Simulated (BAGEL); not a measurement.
**B2NH5O (SMILES BOBN): HF/6-311+G(d,p) (density fitting with qzvpp-jkfit)**

Aim: the energy change on altering one bond length of B2NH5O at HF/6-311+G** (density fitting with qzvpp-jkfit), from 2 runs. 

Program for the calculation: BAGEL 1.2.2.

1 further run of the same task is left out (set aside as unsound or not needed). Runs told in other sessions of the task aren't counted.

### 1 Starting point

The species is B2NH5O (9 atoms), meant as a singlet with charge 0. As SMILES, `BOBN`. Geometry: relaxed at GFN2-xTB. This is one conformer, not always the lowest.

Bond lengths: B1–O2 1.295 Å, O2–B3 1.322 Å, B3–N4 1.403 Å, B1–H5 1.185 Å, B1–H6 1.185 Å, B3–H7 1.177 Å, N4–H8 1.005 Å, N4–H9 1.002 Å. Angles: B1–O2–B3 178.8°, O2–B3–N4 120.4°, O2–B1–H5 120.0°, O2–B1–H6 119.9°, O2–B3–H7 120.1°, N4–B3–H7 119.5°, B3–N4–H8 122.6°, B3–N4–H9 123.8°, H5–B1–H6 120.1°, H8–N4–H9 113.6°.

### 2 The energy at HF/6-311+G(d,p) (density fitting with qzvpp-jkfit)

Contents of job.json:

```json
{ "bagel" : [

{
  "title" : "molecule",
  "basis" : "6-311+gss.json",
  "df_basis" : "qzvpp-jkfit",
  "angstrom" : true,
  "geometry" : [
    { "atom" : "B", "xyz" : [   -0.554830,    1.774420,    0.183280 ] },
    { "atom" : "O", "xyz" : [   -0.246110,    0.526480,    0.337160 ] },
    { "atom" : "B", "xyz" : [    0.079630,   -0.748010,    0.469550 ] },
    { "atom" : "N", "xyz" : [    0.590370,   -1.467420,   -0.621680 ] },
    { "atom" : "H", "xyz" : [   -1.652690,    2.076220,   -0.143520 ] },
    { "atom" : "H", "xyz" : [    0.259820,    2.612800,    0.374500 ] },
    { "atom" : "H", "xyz" : [   -0.057600,   -1.287220,    1.506670 ] },
    { "atom" : "H", "xyz" : [    0.726140,   -1.053970,   -1.527620 ] },
    { "atom" : "H", "xyz" : [    0.855280,   -2.433300,   -0.578330 ] }
  ]
},
{
  "title" : "hf",
  "charge" : 0
},
{
  "title" : "print",
  "file" : "orbitals.molden",
  "orbitals" : true
}

]}
```

The basis set 6-311+G** is read from a file made from the Basis Set Exchange's data (not shown).

Launch:

```sh
BAGEL_NUM_THREADS=1 BAGEL job.json > job.out
```

Output:

```text
* using 1 threads per process

  ===============================================================
  ===============================================================

  *** Geometry ***

  { "atom" : "B", "xyz" : [     -1.048477,      3.353168,      0.346349 ] },
  { "atom" : "O", "xyz" : [     -0.465080,      0.994903,      0.637140 ] },
  { "atom" : "B", "xyz" : [      0.150479,     -1.413534,      0.887321 ] },
  { "atom" : "N", "xyz" : [      1.115638,     -2.773022,     -1.174805 ] },
  { "atom" : "H", "xyz" : [     -3.123131,      3.923487,     -0.271213 ] },
  { "atom" : "H", "xyz" : [      0.490989,      4.937476,      0.707702 ] },
  { "atom" : "H", "xyz" : [     -0.108848,     -2.432493,      2.847194 ] },
  { "atom" : "H", "xyz" : [      1.372206,     -1.991715,     -2.886783 ] },
  { "atom" : "H", "xyz" : [      1.616245,     -4.598271,     -1.092885 ] },

  Number of auxiliary basis functions:      394

  Since a DF basis is specified, we compute 2- and 3-index integrals:
    o Being stored without compression. Storage requirement is 0.044 GB

  Number of basis functions:      118
  Number of electrons      :       30

    * METHOD: MOLECULE                             0.20

  *** RHF ***

  === Nuclear Repulsion ===
   102.5395877328

      * DIIS with orbital gradients will be used.

  === RHF iteration (6-311+gss.json) ===
      0       -181.40235960          0.03046153           0.05
      1       -181.63712258          0.01975542           0.05
      2       -181.75982296          0.00182057           0.05
      3       -181.76172661          0.00072164           0.05
      4       -181.76191070          0.00010484           0.05
      5       -181.76191741          0.00001972           0.05
      6       -181.76191767          0.00000668           0.05
      7       -181.76191770          0.00000133           0.05
      8       -181.76191770          0.00000037           0.05
      9       -181.76191770          0.00000016           0.05
     10       -181.76191770          0.00000005           0.05
     11       -181.76191770          0.00000002           0.05
     12       -181.76191770          0.00000001           0.05
    * SCF iteration converged.

    * Permanent dipole moment:
           (   -0.245421,     0.462370,     0.402193) a.u.

    * METHOD: HF                                   0.87

    * METHOD: PRINT                                0.03

  ===============================================================
```

It took 1.2 s on 1 thread of Arm Neoverse V1, shared host.

### 3 The distorted shape at the same level

Contents of calc.json:

```json
{ "bagel" : [

{
  "title" : "molecule",
  "basis" : "6-311+gss.json",
  "df_basis" : "qzvpp-jkfit",
  "angstrom" : "true",
  "geometry" : [
    { "atom" : "B", "xyz" : [   -0.677025,    1.648666,    0.154598 ] },
    { "atom" : "O", "xyz" : [   -0.368305,    0.400726,    0.308478 ] },
    { "atom" : "B", "xyz" : [   -0.042565,   -0.873764,    0.440868 ] },
    { "atom" : "N", "xyz" : [    0.468175,   -1.593174,   -0.650362 ] },
    { "atom" : "H", "xyz" : [   -1.774885,    1.950466,   -0.172202 ] },
    { "atom" : "H", "xyz" : [    0.259820,    2.612800,    0.374500 ] },
    { "atom" : "H", "xyz" : [   -0.179795,   -1.412974,    1.477988 ] },
    { "atom" : "H", "xyz" : [    0.603945,   -1.179724,   -1.556302 ] },
    { "atom" : "H", "xyz" : [    0.733085,   -2.559054,   -0.607012 ] }
  ]
},
{ "title" : "hf" },
{ "title" : "print", "file" : "orbitals.molden", "orbitals" : "true" }

]}
```

The basis set 6-311+G** is read from a file made from the Basis Set Exchange's data (not shown).

Launch:

```sh
BAGEL_NUM_THREADS=1 BAGEL calc.json > calc.out
```

Output:

```text
* using 1 threads per process

  ===============================================================
  ===============================================================

  *** Geometry ***

  { "atom" : "B", "xyz" : [     -1.279392,      3.115527,      0.292148 ] },
  { "atom" : "O", "xyz" : [     -0.695996,      0.757262,      0.582939 ] },
  { "atom" : "B", "xyz" : [     -0.080436,     -1.651175,      0.833120 ] },
  { "atom" : "N", "xyz" : [      0.884723,     -3.010663,     -1.229006 ] },
  { "atom" : "H", "xyz" : [     -3.354047,      3.685847,     -0.325415 ] },
  { "atom" : "H", "xyz" : [      0.490989,      4.937476,      0.707702 ] },
  { "atom" : "H", "xyz" : [     -0.339763,     -2.670134,      2.792993 ] },
  { "atom" : "H", "xyz" : [      1.141291,     -2.229355,     -2.940985 ] },
  { "atom" : "H", "xyz" : [      1.385330,     -4.835911,     -1.147086 ] },

  Number of auxiliary basis functions:      394

  Since a DF basis is specified, we compute 2- and 3-index integrals:
    o Being stored without compression. Storage requirement is 0.044 GB

  Number of basis functions:      118
  Number of electrons      :       30

    * METHOD: MOLECULE                             0.20

  *** RHF ***

  === Nuclear Repulsion ===
   102.0347141634

      * DIIS with orbital gradients will be used.

  === RHF iteration (6-311+gss.json) ===
      0       -181.39025908          0.03049504           0.05
      1       -181.62661914          0.01982822           0.05
      2       -181.75069416          0.00183675           0.05
      3       -181.75268130          0.00072917           0.06
      4       -181.75287168          0.00010808           0.05
      5       -181.75287898          0.00001996           0.05
      6       -181.75287926          0.00000682           0.05
      7       -181.75287929          0.00000146           0.05
      8       -181.75287929          0.00000042           0.05
      9       -181.75287929          0.00000018           0.05
     10       -181.75287929          0.00000006           0.05
     11       -181.75287929          0.00000002           0.05
     12       -181.75287929          0.00000001           0.05
    * SCF iteration converged.

    * Permanent dipole moment:
           (   -0.155766,     0.588419,     0.426771) a.u.

    * METHOD: HF                                   0.86

    * METHOD: PRINT                                0.03

  ===============================================================
```

It took 1.2 s on 1 thread of Arm Neoverse V1, shared host.

### 4 Summary of results

At HF/6-311+G** (density fitting with qzvpp-jkfit):

| quantity | value |
| --- | --- |
| first shape: total energy | -181.76192 Eh |
| first shape: dipole moment | 1.68 D |
| first shape: HOMO energy | -11.11 eV |
| first shape: LUMO energy | 1.45 eV |
| first shape: HOMO–LUMO gap | 12.56 eV |
| distorted shape: total energy | -181.75288 Eh |
| distorted shape: dipole moment | 1.89 D |
| distorted shape: HOMO energy | -11.01 eV |
| distorted shape: LUMO energy | 1.43 eV |
| distorted shape: HOMO–LUMO gap | 12.44 eV |
| energy change with the B1–H6 bond stretched from 1.185 to 1.362 Å | 0.246 eV |

What this shows: With the B1–H6 bond stretched from 1.185 to 1.362 Å the energy rises by 0.25 eV (23.7 kJ/mol). The first shape isn't relaxed at this level, so the change isn't measured from a minimum.
